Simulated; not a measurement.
**CsH: a trial structure relaxed**

The task: take a trial cell of CsH to zero force and stress.

Method: DFT PBE, scalar-relativistic, plane waves, PAW.

### Step 1. The structure to begin with

Symmetry: P6/mmm, No. 191, hexagonal system. The conventional cell has a = 6.942 Å, b = 6.942 Å, c = 5.551 Å, α = 90.00°, β = 90.00°, γ = 120.00°. Around Cs (site symmetry mmm) lie 2 H at 2.78 Å. H (site symmetry mmm) is surrounded by 2 Cs at 2.78 Å.

As a file:

```
Cs H
1.0
     6.94233    0.00000    0.00000
    -3.47116    6.01223    0.00000
     0.00000    0.00000    5.55053
Cs H
3 3
Direct
  0.50000 0.00000 0.00000
  0.00000 0.50000 0.00000
  0.50000 0.50000 0.00000
  0.50000 0.00000 0.50000
  0.00000 0.50000 0.50000
  0.50000 0.50000 0.50000
```

Recipe of the guess: random cell by space group and Wyckoff sites (P6/mmm, No. 191). The dimensions are guesses.

### Step 2. The guess as it stands, on a coarse mesh

File input.yaml:

```yaml
crystal:
  lattice:
    - [6.94232973, 0.0, 0.0]
    - [-3.47116487, 6.01223391, 0.0]
    - [0.0, 0.0, 5.5505282]
  atoms:
    - { symbol: Cs, position: [0.5, 0.0, 0.0] }
    - { symbol: Cs, position: [0.0, 0.5, 0.0] }
    - { symbol: Cs, position: [0.5, 0.5, 0.0] }
    - { symbol: H, position: [0.5, 0.0, 0.5] }
    - { symbol: H, position: [0.0, 0.5, 0.5] }
    - { symbol: H, position: [0.5, 0.5, 0.5] }
basis:
  ecutwfc: 420
kpoints:
  mp_grid: { grid: [3, 3, 4] }
hamiltonian:
  xc: pbe
scf:
  occupations: { method: gaussian, width: 0.1 }
  lower_state_search: "off"
output:
  forces: true
  stress: true
  eigenvalues: true
```

On the command line:

```sh
$ dft run input.yaml --threads 1 --pin off --max-ram 2048MiB --backend cpu --events-out ev --progress --plain --runs-dir out
```

What it wrote, shortened:

```text
[...]
SCF converged after 6 iterations
Free energy (F): -17055.805446 eV
[...]
E sigma→0 (E₀):  -17055.799361 eV
Entropy (-TS):   -0.012170 eV (-2.028 meV/atom)
Fermi energy:    3.575596 eV
[...]
--- Forces (eV/Å), atoms counted from 1 ---
  atom   1  Cs     0.00000000     0.00000000     0.00000000
  atom   2  Cs     0.00000000     0.00000000     0.00000000
  atom   3  Cs     0.00000000    -0.00000000     0.00000000
  atom   4  H      0.00000000     0.00000000     0.00000000
  atom   5  H      0.00000000    -0.00000000     0.00000000
  atom   6  H     -0.00000000    -0.00000000     0.00000000
[...]
--- Stress (GPa, compression-positive) ---
        5.588937       0.000000      -0.000000
        0.000000       5.588937       0.000000
       -0.000000       0.000000      -4.141765
  P = ⅓ Tr σ = 2.3454 GPa (23.454 kbar)
--- Band table (eV; the first three rows and the last of 9) ---
  k-point 0: bands = ["-20.7797", "-20.2063", "-20.2063", "-9.4078", "-8.2296", "-8.2296", "-7.1401", "-6.5508", "-6.5508", "-6.4254", "-6.0908", "-6.0908", "1.0645", "2.5898", "2.5898", "3.0663", "3.8158", "4.8522", "4.8522", "4.8599", "6.2391"]
[...]
```

It took 3.5 s on 1 thread of Intel Xeon Platinum 8259CL at 2.50GHz (Skylake/Cascade Lake), shared host; peak memory 0.47 GiB.

Read-out: pressure 2.3 GPa, largest force 0.00 eV/Å, gap on this mesh none (metal). A guess like this is first relaxed loosely on the coarse mesh.

### Step 3. Coarse relaxation

input.yaml, as its differences from that of step 2:

```diff
@@ -25 +25,6 @@
   eigenvalues: true
+relax:
+  adjacent_minimum: "off"
+  f_tol: 0.04
+  max_steps: 70
+  cell: { stress_tol: 0.4 }
```

On the command line:

```sh
$ dft run input.yaml --threads 1 --pin off --max-ram 2048MiB --backend cpu --events-out ev --progress --plain --runs-dir out
```

What it wrote:

```text
Warning: RAYON_NUM_THREADS=1 ignored (pool sized by the plan → 1); use --threads N
Engine: dft, x86_64-unknown-linux-gnu
Pseudopotentials: kind: paw
Pseudopotential: Cs, paw, valence charge 9, recommended cutoff 420 eV (normal), Cs.paw
Pseudopotential: H, paw, valence charge 1, recommended cutoff 420 eV (normal), H.paw
Functional definition: PBE
  parameter kappa = 0.804
  parameter beta = 0.06672455060314922
  exchange = pbe_x(kappa = kappa, mu = beta*pi^2/3)
  correlation = pbe_c(beta = beta)
Crystal: 6 atoms, lattice volume = 231.673 Å³
Basis set: ecut = 420 eV, 4489 PW (Γ), exchange–correlation on 96×96×80 points (8 copies of the dense FFT grid, shifted against one another)
Bands: 21, of which v1, the nominal top of the filled ones, is band 15 counted from 1 (14 counted from 0)
Symmetry: 24 space group operations
Space group: P6/mmm (ITA 191), of the structure as read, at distance tolerance 6.1e-5 Å
k-points: 9 of 36
Non-local potential: Cs, projectors of the file, l = 0: 3, l = 1: 2, l = 2: 2, l = 3: 2
Non-local potential: H, projectors of the file, l = 0: 2, l = 1: 1
PAW form: soft (Blöchl's): semilocal exchange-correlation on the pseudo side does not see the compensation charge
PAW one-centre angular grid: Cs, 194 points (default); XC on 64 Gauss nodes
PAW one-centre angular grid: H, 110 points (default); XC on 64 Gauss nodes
Initial density: superposition of atomic densities (neutral atoms: chi_scale 0, normalization atom), corrected by the library's trained network
Initial wavefunctions: pseudopotential atomic-orbital guess
Functional: x = pbe(κ = 0.804, μ = 0.2195149727645171), c = pbe(β = 0.06672455060314922)
SCF iter   1: F=—  HF=-17055.824070 eV  |F-HF|=—  |Δ(HF+E_count)|=         —  Δρ=4.23e-3  dr2=8.89e-2  ethr=1.77e-3  ⟨swp⟩=9.8  Hψ=1316  notcnv=0
preconditioner: auto → LDOS  [metal: Δε(μ)=0.048 eV  Ē_g=9.963 eV  σ=0.100 eV  W_gap=0.26  n_scr=26 (ndim 8)  ℏωp=12.0 eV  f_vac=0.156  D(μ)=2.66/eV (n_scr^D=8)  β→1.0]
SCF iter   2: F=—  HF=-17055.806890 eV  |F-HF|=—  |Δ(HF+E_count)|=   1.72e-2  Δρ=1.55e-3  dr2=9.59e-3  ethr=2.96e-4  ⟨swp⟩=2.0  Hψ=329  notcnv=0  defer=13
SCF iter   3: F=—  HF=-17055.805493 eV  |F-HF|=—  |Δ(HF+E_count)|=   1.40e-3  Δρ=3.39e-4  dr2=3.66e-4  ethr=3.20e-5  ⟨swp⟩=2.7  Hψ=276  notcnv=0  defer=13
SCF iter   4: F=—  HF=-17055.805465 eV  |F-HF|=—  |Δ(HF+E_count)|=   2.88e-5  Δρ=9.06e-5  dr2=2.02e-5  ethr=1.22e-6  ⟨swp⟩=2.2  Hψ=308  notcnv=0  defer=13
SCF iter   5: F=—  HF=-17055.805445 eV  |F-HF|=—  |Δ(HF+E_count)|=   1.93e-5  Δρ=2.32e-5  dr2=1.25e-6  ethr=6.73e-8  ⟨swp⟩=2.0  Hψ=320  notcnv=0  defer=13
SCF iter   6: F=-17055.805446 eV  HF=-17055.805446 eV  |F-HF|=9.83e-9  |Δ(HF+E_count)|=   7.07e-7  Δρ=4.58e-6  dr2=4.65e-8  ethr=3.33e-10  ⟨swp⟩=10.6  Hψ=1025  notcnv=0
SCF 1 converged in 6 iterations: F = -17055.805446 eV  dr2 = 4.65e-8
relax step   1: F+E_penalty+E_count = -17055.80544609 eV  Δ(F+E_penalty+E_count) = +0.000e0 eV  max|allowed force component| = 8.984e-31 eV/Å  Δτ_max = 0.0000 Å  P = +2.345 GPa  Ω = 231.673 Å³  (6 SCF iters, dr2 threshold 1.00e-7 eV, accepted)
Crystal: 6 atoms, lattice volume = 246.654 Å³
Basis set: ecut = 420 eV, 4817 PW (Γ), exchange–correlation on 96×96×80 points (8 copies of the dense FFT grid, shifted against one another)
Initial density: handed on by an earlier stage of this run
Initial wavefunctions: those handed on with the density
iter 1 solved again at ethr=2.59e-4 eV; its pass at ethr=3.10e-3 eV (dr2=7.77e-2 eV) is discarded
SCF iter   1: F=—  HF=-17056.596576 eV  |F-HF|=—  |Δ(HF+E_count)|=         —  Δρ=4.37e-3  dr2=8.00e-2  ethr=2.59e-4  ⟨swp⟩=1.3  Hψ=1280  notcnv=0
preconditioner: auto → LDOS  [metal: Δε(μ)=0.100 eV  Ē_g=9.930 eV  σ=0.100 eV  W_gap=0.45  n_scr=26 (ndim 8)  ℏωp=11.6 eV  f_vac=0.181  D(μ)=1.62/eV (n_scr^D=6)  β→1.0]
SCF iter   2: F=—  HF=-17056.580926 eV  |F-HF|=—  |Δ(HF+E_count)|=   1.56e-2  Δρ=1.00e-3  dr2=2.60e-3  ethr=2.59e-4  ⟨swp⟩=2.8  Hψ=341  notcnv=0
SCF iter   3: F=—  HF=-17056.581843 eV  |F-HF|=—  |Δ(HF+E_count)|=   9.17e-4  Δρ=3.23e-4  dr2=3.01e-4  ethr=8.68e-6  ⟨swp⟩=2.0  Hψ=337  notcnv=0
SCF iter   4: F=—  HF=-17056.582019 eV  |F-HF|=—  |Δ(HF+E_count)|=   1.76e-4  Δρ=7.66e-5  dr2=7.86e-5  ethr=1.00e-6  ⟨swp⟩=2.9  Hψ=341  notcnv=0
SCF iter   5: F=—  HF=-17056.582071 eV  |F-HF|=—  |Δ(HF+E_count)|=   5.21e-5  Δρ=5.18e-5  dr2=1.75e-5  ethr=2.62e-7  ⟨swp⟩=2.1  Hψ=243  notcnv=0
SCF iter   6: F=—  HF=-17056.582093 eV  |F-HF|=—  |Δ(HF+E_count)|=   2.21e-5  Δρ=1.18e-5  dr2=1.10e-6  ethr=5.82e-8  ⟨swp⟩=2.9  Hψ=321  notcnv=0
SCF iter   7: F=-17056.582094 eV  HF=-17056.582094 eV  |F-HF|=7.11e-8  |Δ(HF+E_count)|=   1.25e-6  Δρ=2.83e-6  dr2=5.45e-8  ethr=2.00e-9  ⟨swp⟩=7.3  Hψ=940  notcnv=0
SCF 2 converged in 7 iterations: F = -17056.582094 eV  dr2 = 5.45e-8
relax step   2: F+E_penalty+E_count = -17056.58209430 eV  Δ(F+E_penalty+E_count) = -7.766e-1 eV  max|allowed force component| = 9.203e-30 eV/Å  Δτ_max = 0.0000 Å  P = +2.100 GPa  Ω = 246.654 Å³  energy of the carried Pulay correction = -2.083e-3 eV  (7 SCF iters, dr2 threshold 6.00e-7 eV, accepted)
Crystal: 6 atoms, lattice volume = 267.170 Å³
Basis set: ecut = 420 eV, 5183 PW (Γ), exchange–correlation on 96×96×80 points (8 copies of the dense FFT grid, shifted against one another)
iter 1 solved again at ethr=3.21e-5 eV; its pass at ethr=3.10e-3 eV (dr2=9.64e-3 eV) is discarded
SCF iter   1: F=—  HF=-17057.079240 eV  |F-HF|=—  |Δ(HF+E_count)|=         —  Δρ=1.62e-3  dr2=1.03e-2  ethr=3.21e-5  ⟨swp⟩=2.0  Hψ=1330  notcnv=0
preconditioner: auto → Resta (q_TF=auto, 1.895 Å⁻¹)  ε∞=2.3  [insulator: Δε(μ)=0.161 eV  Ē_g=9.839 eV  σ=0.100 eV  W_gap=0.71  n_scr=26 (ndim 8)  ℏωp=11.1 eV  f_vac=0.210  D(μ)=0.80/eV (n_scr^D=0)  ε∞_Penn≈2.3]
SCF iter   2: F=—  HF=-17057.077614 eV  |F-HF|=—  |Δ(HF+E_count)|=   1.63e-3  Δρ=7.11e-4  dr2=2.23e-3  ethr=3.21e-5  ⟨swp⟩=1.9  Hψ=241  notcnv=0
SCF iter   3: F=—  HF=-17057.078056 eV  |F-HF|=—  |Δ(HF+E_count)|=   4.42e-4  Δρ=1.44e-4  dr2=8.46e-5  ethr=7.42e-6  ⟨swp⟩=2.8  Hψ=337  notcnv=0
SCF iter   4: F=—  HF=-17057.078154 eV  |F-HF|=—  |Δ(HF+E_count)|=   9.77e-5  Δρ=3.92e-5  dr2=1.26e-5  ethr=2.82e-7  ⟨swp⟩=2.0  Hψ=302  notcnv=0
SCF iter   5: F=—  HF=-17057.078178 eV  |F-HF|=—  |Δ(HF+E_count)|=   2.47e-5  Δρ=8.82e-6  dr2=9.34e-7  ethr=4.20e-8  ⟨swp⟩=2.1  Hψ=305  notcnv=0
SCF iter   6: F=-17057.078182 eV  HF=-17057.078181 eV  |F-HF|=1.45e-7  |Δ(HF+E_count)|=   3.14e-6  Δρ=3.67e-6  dr2=1.23e-7  ethr=2.00e-9  ⟨swp⟩=8.2  Hψ=993  notcnv=0
SCF 3 converged in 6 iterations: F = -17057.078182 eV  dr2 = 1.23e-7
relax step   3: F+E_penalty+E_count = -17057.07818161 eV  Δ(F+E_penalty+E_count) = -4.961e-1 eV  max|allowed force component| = 9.642e-30 eV/Å  Δτ_max = 0.0000 Å  P = +1.862 GPa  Ω = 267.170 Å³  energy of the carried Pulay correction = -4.704e-3 eV  (6 SCF iters, dr2 threshold 6.00e-7 eV, accepted)
[... from here on, the SCF cycles and remarks between the steps are left out ...]
relax step   4: F+E_penalty+E_count = -17057.42710241 eV  Δ(F+E_penalty+E_count) = -3.489e-1 eV  max|allowed force component| = 1.722e-29 eV/Å  Δτ_max = 0.0000 Å  P = +1.331 GPa  Ω = 292.677 Å³  energy of the carried Pulay correction = -7.664e-3 eV  (6 SCF iters, dr2 threshold 6.00e-7 eV, accepted)
relax step   5: F+E_penalty+E_count = -17057.67881618 eV  Δ(F+E_penalty+E_count) = -2.517e-1 eV  max|allowed force component| = 7.275e-30 eV/Å  Δτ_max = 0.0000 Å  P = +0.891 GPa  Ω = 320.432 Å³  energy of the carried Pulay correction = -1.058e-2 eV  (6 SCF iters, dr2 threshold 6.00e-7 eV, accepted)
relax step   6: F+E_penalty+E_count = -17057.85321878 eV  Δ(F+E_penalty+E_count) = -1.744e-1 eV  max|allowed force component| = 1.024e-29 eV/Å  Δτ_max = 0.0000 Å  P = +0.569 GPa  Ω = 349.198 Å³  energy of the carried Pulay correction = -1.332e-2 eV  (6 SCF iters, dr2 threshold 6.00e-7 eV, accepted)
relax step   7: F+E_penalty+E_count = -17057.96386973 eV  Δ(F+E_penalty+E_count) = -1.107e-1 eV  max|allowed force component| = 4.394e-30 eV/Å  Δτ_max = 0.0000 Å  P = +0.314 GPa  Ω = 379.075 Å³  energy of the carried Pulay correction = -1.591e-2 eV  (6 SCF iters, dr2 threshold 6.00e-7 eV, accepted)
relax step   8: F+E_penalty+E_count = -17058.01855172 eV  Δ(F+E_penalty+E_count) = -5.468e-2 eV  max|allowed force component| = 2.130e-29 eV/Å  Δτ_max = 0.0000 Å  P = +0.104 GPa  Ω = 409.985 Å³  energy of the carried Pulay correction = -1.835e-2 eV  (6 SCF iters, dr2 threshold 5.57e-7 eV, accepted)
relax step   9: F+E_penalty+E_count = -17058.02645375 eV  Δ(F+E_penalty+E_count) = -7.902e-3 eV  max|allowed force component| = 6.201e-30 eV/Å  Δτ_max = 0.0000 Å  P = +0.008 GPa  Ω = 427.820 Å³  energy of the carried Pulay correction = -1.966e-2 eV  (7 SCF iters, accepted)
relax step  10: F+E_penalty+E_count = -17058.28180068 eV  Δ(F+E_penalty+E_count) = -2.553e-1 eV  max|allowed force component| = 1.455e-29 eV/Å  Δτ_max = 0.0000 Å  P = +0.367 GPa  Ω = 427.820 Å³  stress off target by 5.16e-1 GPa  SCF on the basis re-selected at this cell (its energy is not comparable with the rows above)  (7 SCF iters)
relax step  11: F+E_penalty+E_count = -17058.36714720 eV  Δ(F+E_penalty+E_count) = -8.535e-2 eV  max|allowed force component| = 3.922e-30 eV/Å  Δτ_max = 0.0000 Å  P = +0.258 GPa  Ω = 461.628 Å³  energy of the carried Pulay correction = -3.075e-3 eV  (5 SCF iters, dr2 threshold 6.00e-7 eV, accepted)
relax step  12: F+E_penalty+E_count = -17058.43319018 eV  Δ(F+E_penalty+E_count) = -6.604e-2 eV  max|allowed force component| = 4.207e-30 eV/Å  Δτ_max = 0.0000 Å  P = +0.214 GPa  Ω = 494.599 Å³  energy of the carried Pulay correction = -7.197e-3 eV  (7 SCF iters, accepted)
relax step  13: F+E_penalty+E_count = -17058.48281720 eV  Δ(F+E_penalty+E_count) = -4.963e-2 eV  max|allowed force component| = 1.013e-29 eV/Å  Δτ_max = 0.0000 Å  P = +0.141 GPa  Ω = 530.423 Å³  energy of the carried Pulay correction = -1.255e-2 eV  (7 SCF iters, accepted)
Basis set: ecut = 420 eV, 10405 PW (Γ), exchange–correlation on 144×144×80 points (8 copies of the dense FFT grid, shifted against one another)
iter 1 solved again at ethr=6.46e-7 eV; its pass at ethr=3.10e-3 eV (dr2=1.94e-4 eV) is discarded
SCF iter   1: F=—  HF=-17058.488420 eV  |F-HF|=—  |Δ(HF+E_count)|=         —  Δρ=2.81e-4  dr2=4.91e-5  ethr=6.46e-7  ⟨swp⟩=4.2  Hψ=1739  notcnv=0
preconditioner: auto → Resta (q_TF=auto, 1.690 Å⁻¹)  ε∞=1.7  [insulator: Δε(μ)=0.997 eV  Ē_g=9.512 eV  σ=0.100 eV  W_gap=1.00  n_scr=44 (ndim 8)  ℏωp=7.9 eV  f_vac=0.447  D(μ)=0.00/eV (n_scr^D=0)  ε∞_Penn≈1.7  vacuum switching on, ρ_ref=6.6e-3 e/Å³]
SCF iter   2: F=—  HF=-17058.494833 eV  |F-HF|=—  |Δ(HF+E_count)|=   6.41e-3  Δρ=1.57e-4  dr2=2.20e-5  ethr=1.64e-7  ⟨swp⟩=2.4  Hψ=303  notcnv=0
SCF iter   3: F=—  HF=-17058.496793 eV  |F-HF|=—  |Δ(HF+E_count)|=   1.96e-3  Δρ=6.72e-5  dr2=4.56e-6  ethr=7.32e-8  ⟨swp⟩=2.1  Hψ=287  notcnv=0
SCF iter   4: F=—  HF=-17058.497312 eV  |F-HF|=—  |Δ(HF+E_count)|=   5.20e-4  Δρ=7.12e-6  dr2=1.02e-7  ethr=1.52e-8  ⟨swp⟩=3.0  Hψ=306  notcnv=0
SCF iter   5: F=—  HF=-17058.497359 eV  |F-HF|=—  |Δ(HF+E_count)|=   4.63e-5  Δρ=5.23e-7  dr2=3.09e-9  ethr=1.28e-11  ⟨swp⟩=9.0  Hψ=1325  notcnv=0
SCF iter   6: F=-17058.497359 eV  HF=-17058.497359 eV  |F-HF|=5.82e-11  |Δ(HF+E_count)|=   3.07e-9  Δρ=1.87e-7  dr2=3.89e-10  ethr=1.03e-11  ⟨swp⟩=3.0  Hψ=687  notcnv=0
SCF 14 converged in 6 iterations: F = -17058.497359 eV  dr2 = 3.89e-10
relax step  14: F+E_penalty+E_count = -17058.49735851 eV  Δ(F+E_penalty+E_count) = -1.454e-2 eV  max|allowed force component| = 1.047e-29 eV/Å  Δτ_max = 0.0000 Å  P = +0.150 GPa  Ω = 530.423 Å³  stress off target by 2.39e-1 GPa  SCF on the basis re-selected at this cell (its energy is not comparable with the rows above)  (6 SCF iters)
basis re-selected at this cell: Δ(F+E_penalty+E_count) = -1.454e-2 eV, ΔP = +0.009 GPa vs the last step (what re-selecting the basis moved, of the pressure what is left beyond the Pulay correction that the steps carried, after the strain that the cell walked since its last selection, with what the two solves' SCF thresholds leave and, on support functions, any second-order correction that the steps lacked; it is no measure of the basis error at this ecutwfc). The dense FFT grid was sized anew with the basis: this SCF ran on 72×72×40 points, the steps before it on 64×64×40, so part of this shift can come from that change (see relax.cell in the input reference). This SCF's stress stands 2.39e-1 GPa from its target on what of the cell is left free (relax.cell.stress_tol is 4.00e-1 GPa) and its largest allowed force component is 1.05e-29 eV/Å (relax.f_tol is 4.00e-2 eV/Å): within both
SCF converged after 6 iterations
Free energy (F): -17058.497359 eV
Harris-Foulkes:  -17058.497359 eV  (|F-HF|=5.82e-11)
Internal energy: -17058.497359 eV  (E = F + TS)
E sigma→0 (E₀):  -17058.497359 eV
Fermi energy:    0.353342 eV
--- Per-component energies (eV) ---
  E_band       = -316.234814
  E_kinetic    = 464.711246
  E_local      = -1661.481978  (includes V_loc(G=0)·N_el)
  E_nonlocal   = 94.224722
  E_hartree    = 631.169796
  E_xc         = -548.624245
  E_vxc        = -412.274377  (∫ρ·V_xc dr)
  E_paw        = -15201.381138  (= ΣΔE_a)
  E_vpaw       = -63.750537  (= ΣTr[D̂ρ^β])
  E_aug_tail   = -0.003223  (compensation charges beyond the density's cutoff)
  E_ewald      = -837.112539
  E_smearing   = -0.000000  (= −TS)
  E_closure    = 0.000000  (closes the sum)
  Σ components = -17058.497359   (vs F -17058.497359, Δ=0.00e0)
--- Forces (eV/Å), atoms counted from 1 ---
  atom   1  Cs     0.00000000     0.00000000     0.00000000
  atom   2  Cs     0.00000000     0.00000000     0.00000000
  atom   3  Cs    -0.00000000     0.00000000     0.00000000
  atom   4  H     -0.00000000     0.00000000     0.00000000
  atom   5  H      0.00000000     0.00000000     0.00000000
  atom   6  H      0.00000000     0.00000000     0.00000000
  max |Σ_I F_I| component: 1.29e-29 eV/Å
--- Stress (GPa, compression-positive) ---
        0.238854       0.000000       0.000000
       -0.000000       0.238854       0.000000
        0.000000       0.000000      -0.026804
  P = ⅓ Tr σ = 0.1503 GPa (1.503 kbar)
--- Band table (eV; the first three rows and the last of 9) ---
  k-point 0: bands = ["-22.8369", "-22.8315", "-22.8315", "-9.9092", "-9.8465", "-9.8465", "-9.7758", "-9.7693", "-9.7693", "-9.3422", "-9.3283", "-9.3283", "-1.5532", "-1.2570", "-1.2570", "0.8531", "1.8592", "2.1528", "2.1528", "2.2837", "2.4401"]
  k-point 1: bands = ["-22.8356", "-22.8302", "-22.8302", "-9.9056", "-9.8434", "-9.8434", "-9.7733", "-9.7670", "-9.7670", "-9.4123", "-9.3962", "-9.3962", "-1.0684", "-0.7736", "-0.7736", "0.9624", "2.0445", "2.1816", "2.2664", "2.2664", "2.4560"]
  k-point 2: bands = ["-22.8343", "-22.8289", "-22.8289", "-9.9020", "-9.8402", "-9.8402", "-9.7708", "-9.7646", "-9.7646", "-9.4796", "-9.4614", "-9.4614", "-0.4141", "-0.1650", "-0.1650", "0.9529", "2.0649", "2.3487", "2.3705", "2.3705", "2.4485"]
  k-point 8: bands = ["-22.8316", "-22.8316", "-22.8289", "-9.8497", "-9.8497", "-9.8198", "-9.7902", "-9.7902", "-9.7856", "-9.4705", "-9.4705", "-9.4614", "-0.3005", "-0.3005", "-0.1737", "1.6493", "1.6493", "2.2825", "2.3150", "2.5903", "2.5903"]
--- Relaxed structure (12 steps of the walk, 12 accepted, 2 SCFs on fresh bases) ---
  F+E_penalty+E_count = -17058.49735851 eV   max|allowed force component| = 1.047e-29 eV/Å   (the final SCF, on the basis selected at the relaxed cell)
  cell:  # Å, volume = 530.4227 Å³
    - [10.5216521404836, 4.3751009011195304e-9, 0.0]
    - [-5.260826074030749, 9.112018041254164, 0.0]
    - [0.0, 0.0, 5.532527229290385]
  atoms:
    - { symbol: Cs, position: [0.5, 0.0, 0.0] }
    - { symbol: Cs, position: [0.0, 0.5000000000000001, 0.0] }
    - { symbol: Cs, position: [0.5, 0.5, 0.0] }
    - { symbol: H, position: [0.5, 0.0, 0.5] }
    - { symbol: H, position: [0.0, 0.5000000000000001, 0.5] }
    - { symbol: H, position: [0.5, 0.5, 0.5] }
```

Wall time 78 s (1 thread of Intel Xeon Platinum 8259CL at 2.50GHz (Skylake/Cascade Lake), shared host); peak memory 0.63 GiB.

Step by step:

```csv
step,E - E(step 1) (eV/cell),largest force component (eV/Å),pressure (GPa),volume (Å³)
1,0.0000,0.0000,2.35,231.67
2,-0.7766,0.0000,2.10,246.65
3,-1.2727,0.0000,1.86,267.17
4,-1.6217,0.0000,1.33,292.68
5,-1.8734,0.0000,0.89,320.43
6,-2.0478,0.0000,0.57,349.20
7,-2.1584,0.0000,0.31,379.07
8,-2.2131,0.0000,0.10,409.99
9,-2.2210,0.0000,0.01,427.82
10,-2.4764,0.0000,0.37,427.82
11,-2.5617,0.0000,0.26,461.63
12,-2.6277,0.0000,0.21,494.60
13,-2.6774,0.0000,0.14,530.42
14,-2.6919,0.0000,0.15,530.42
```

Step 1 is the start. Steps 10, 14 each repeat the geometry before them on a plane-wave basis chosen anew, so the energy can jump there without any move.

|  | before | after | change |
| --- | --- | --- | --- |
| a (Å) | 6.942 | 10.522 | +51.6 % |
| b (Å) | 6.942 | 10.522 | +51.6 % |
| c (Å) | 5.551 | 5.533 | -0.3 % |
| volume (Å³/atom) | 38.61 | 88.40 | +129.0 % |
| shortest distance (Å) | 2.775 | 2.766 | -0.3 % |
| space group (0.01 Å) | P6/mmm | P6/mmm | same |

The run keeps the 24 symmetry operations of the start, so it could not have lowered the symmetry.

(Continued in part 2 of 3.)
